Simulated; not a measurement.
# Si2N3: the cost of one run

Computed with an electronic-structure code (DFT PBE, scalar-relativistic, plane waves, PAW, unless a step's input says otherwise).

**1. The structure to begin with**

The structure is tetragonal, space group I4/mmm (No. 139). The conventional cell has a = 3.067 Å, b = 3.067 Å, c = 13.035 Å, α = 90.00°, β = 90.00°, γ = 90.00°. Si (site symmetry 4mm) has 9 N at 2.43 to 2.61 Å as nearest neighbours. N (site symmetry 4/mmm) is surrounded by 2 N at 2.53 Å and 8 Si at 2.61 Å. N (site symmetry 4mm) has 5 Si at 2.43 to 2.54 Å and 5 N at 2.53 to 2.61 Å as nearest neighbours.

Coordinates:

```xyz
5
Lattice="-1.5333 1.5333 6.5177 1.5333 -1.5333 6.5177 1.5333 1.5333 -6.5177" Properties=species:S:1:pos:R:3 pbc="T T T"
Si    0.0000    0.0000   11.5891
Si    0.0000    0.0000    1.4462
N     0.0000    0.0000    6.5177
N     0.0000    0.0000    3.9830
N     0.0000    0.0000    9.0523
```

The cell is invented: species swapped into a database cell of Hf2Pt3 (I4/mmm, No. 139), with Si on the Hf sites and N on the Pt sites. Its size is a rough estimate.

**2. A first look at the guess**

input.yaml reads:

```yaml
crystal:
  lattice:
    - [-1.53332064, 1.53332064, 6.51768284]
    - [1.53332064, -1.53332064, 6.51768284]
    - [1.53332064, 1.53332064, -6.51768284]
  atoms:
    - { symbol: Si, position: [0.88905203, 0.88905203, 0.0] }
    - { symbol: Si, position: [0.11094797, 0.11094797, 0.0] }
    - { symbol: "N", position: [0.5, 0.5, 0.0] }
    - { symbol: "N", position: [0.30555561, 0.30555561, 0.0] }
    - { symbol: "N", position: [0.69444439, 0.69444439, 0.0] }
basis:
  ecutwfc: 420
kpoints:
  mp_grid: { grid: [8, 8, 8] }
hamiltonian:
  xc: pbe
scf:
  occupations: { method: gaussian, width: 0.1 }
  lower_state_search: "off"
output:
  forces: true
  stress: true
  eigenvalues: true
```

Launch:

```bash
> dft run input.yaml --threads 1 --pin off --max-ram 2560MiB --backend cpu --events-out ev --progress --plain --runs-dir out
```

Q: Estimate wall time and peak memory on 1 thread of Intel Xeon Platinum 8488C (Sapphire Rapids), shared host.

About 2 s, with a peak of 0.4 GiB.
